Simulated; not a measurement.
# Si₂H₈O (built from SMILES O[SiH2][SiH3].[H][H]): search for a transition state

Aim: find the saddle point of a four-centre ligand exchange that is to form Si1–H7, O2–H6 and break Si1–O2, H6–H7, prove it by its vibrations, and relax downhill on both sides to see what it joins.

Computed with an electronic-structure code, Gaussian basis. Level: PBE0-D4, def2-SVP first, then def2-TZVP.

152 further runs of the same task are left out: 152 set aside as unsound or not needed. Runs told in other sessions of the task aren't counted.

## (1) Starting geometry

The guess: 11 atoms, charge 0, spin multiplicity 1.

Atoms are counted from 1 here; the program's logs count them from 0.

Bond lengths: Si1–O2 1.794 Å, Si1–H3 1.456 Å, Si1–H4 1.497 Å, Si1–Si5 2.288 Å, O2–H6 1.102 Å, O2–H8 0.973 Å, Si5–H9 1.469 Å, Si5–H10 1.463 Å, Si5–H11 1.466 Å. Angles: O2–Si1–H3 110.7°, O2–Si1–H4 90.6°, O2–Si1–Si5 118.7°, H3–Si1–H4 98.8°, H3–Si1–Si5 125.1°, H4–Si1–Si5 103.1°, Si1–O2–H6 91.0°, Si1–O2–H8 131.7°, H6–O2–H8 137.3°, Si1–Si5–H9 112.6°, Si1–Si5–H10 109.7°, Si1–Si5–H11 116.0°, H9–Si5–H10 106.1°, H9–Si5–H11 104.8°, H10–Si5–H11 107.2°.

Coordinates:

```xyz
11
H8OSi2
Si   -0.3557   -0.6602   -0.1711
O     1.0948   -0.9309   -1.1910
H    -0.8528   -1.9200    0.3624
H    -1.2165   -0.5730   -1.3928
Si   -0.6394    1.3861    0.8116
H     1.7245   -1.0578   -0.2951
H     1.2512   -0.9729    0.8906
H     1.2135   -0.9467   -2.1563
H    -1.0235    2.4267   -0.1516
H    -1.7265    1.3165    1.7878
H     0.5304    1.9322    1.5054
```

Distances that are to change: Si1–H7 1.95 Å, O2–H6 1.10 Å, Si1–O2 1.79 Å, H6–H7 1.28 Å.

## (2) Relaxing the guess with the reacting distances held

The input, hold/in.yaml:

```yaml
crystal:
  periodic: [false, false, false]
  atoms:
    - {symbol: Si, position_ang: [-0.355700, -0.660200, -0.171100]}
    - {symbol: O, position_ang: [1.094800, -0.930900, -1.191000]}
    - {symbol: H, position_ang: [-0.852800, -1.920000, 0.362400]}
    - {symbol: H, position_ang: [-1.216500, -0.573000, -1.392800]}
    - {symbol: Si, position_ang: [-0.639400, 1.386100, 0.811600]}
    - {symbol: H, position_ang: [1.724500, -1.057800, -0.295100]}
    - {symbol: H, position_ang: [1.251200, -0.972900, 0.890600]}
    - {symbol: H, position_ang: [1.213500, -0.946700, -2.156300]}
    - {symbol: H, position_ang: [-1.023500, 2.426700, -0.151600]}
    - {symbol: H, position_ang: [-1.726500, 1.316500, 1.787800]}
    - {symbol: H, position_ang: [0.530400, 1.932200, 1.505400]}
basis:
  gaussian: {orbitals: def2-SVP}
hamiltonian: {xc: pbe0, dispersion: d4}
relax: {f_tol: 0.04, max_steps: 150, escape_saddle: false, constraints: [{distance: [0, 6]}, {distance: [1, 5]}, {distance: [0, 1]}, {distance: [5, 6]}]}
```

Launch:

```
dft run in.yaml --threads 4 --pin off --events-out ev --progress --plain --max-ram 9574MiB
```

After this run come: Force constants to start from; Saddle search in the small basis; Saddle search in triple zeta; Checking the order of the point; Relaxing after a step of 0.30 Å one way along the mode; Relaxing after a step of 0.30 Å the other way along the mode.

Q: Predict the outcome of this session. Wanted: imaginary mode; barrier from the start side; barrier from the end side; energy of the step; pairs that change; zero-point energy at the saddle.

As calculated:

```
                       quantity                                                     value
                 imaginary mode                                                1173i cm⁻¹
    barrier from the start side                                             47.9 kcal/mol
      barrier from the end side                                             37.0 kcal/mol
             energy of the step                                            +10.9 kcal/mol
              pairs that change  Si1–H7 formed, O2–H6 formed, Si1–O2 broken, H6–H7 broken
zero-point energy at the saddle                                                  1.883 eV
```

What this shows: One imaginary mode, 1173i cm⁻¹, makes this a first-order saddle. It joins the planned start and end. At PBE0-D4/def2-TZVP the electronic barrier is 47.9 kcal/mol, about 81 kT at 298 K, and the step runs 10.9 kcal/mol uphill. The barrier is thin enough for tunnelling; the leading (Wigner) term alone is a factor of 2.3 at 298 K. A step off the saddle overshot and began above it in energy, so the link to its end is likely but not proven.

Cost: 160 of the runs behind this (inputs of 2 to 11 atoms) took 0.1 s to 2.9 min of wall time each (median 1.7 s), on 4 threads of Arm Neoverse V1. Of these: PBE0-D4/def2-SVP (5 runs, 11 atoms), 0.75 to 44 s each; PBE0-D4/def2-TZVP relaxation (4 runs, 2 to 9 atoms), 0.15 to 13 s each; PBE0-D4/def2-TZVP vibrational analysis (7 runs, 2 to 11 atoms), 0.2 to 81 s each; PBE0-D4/def2-TZVP (2 runs, 11 atoms), 88 s to 2.9 min each. The times give a sense of scale, and aren't a controlled comparison. The hosts were shared, and the program was a development build.
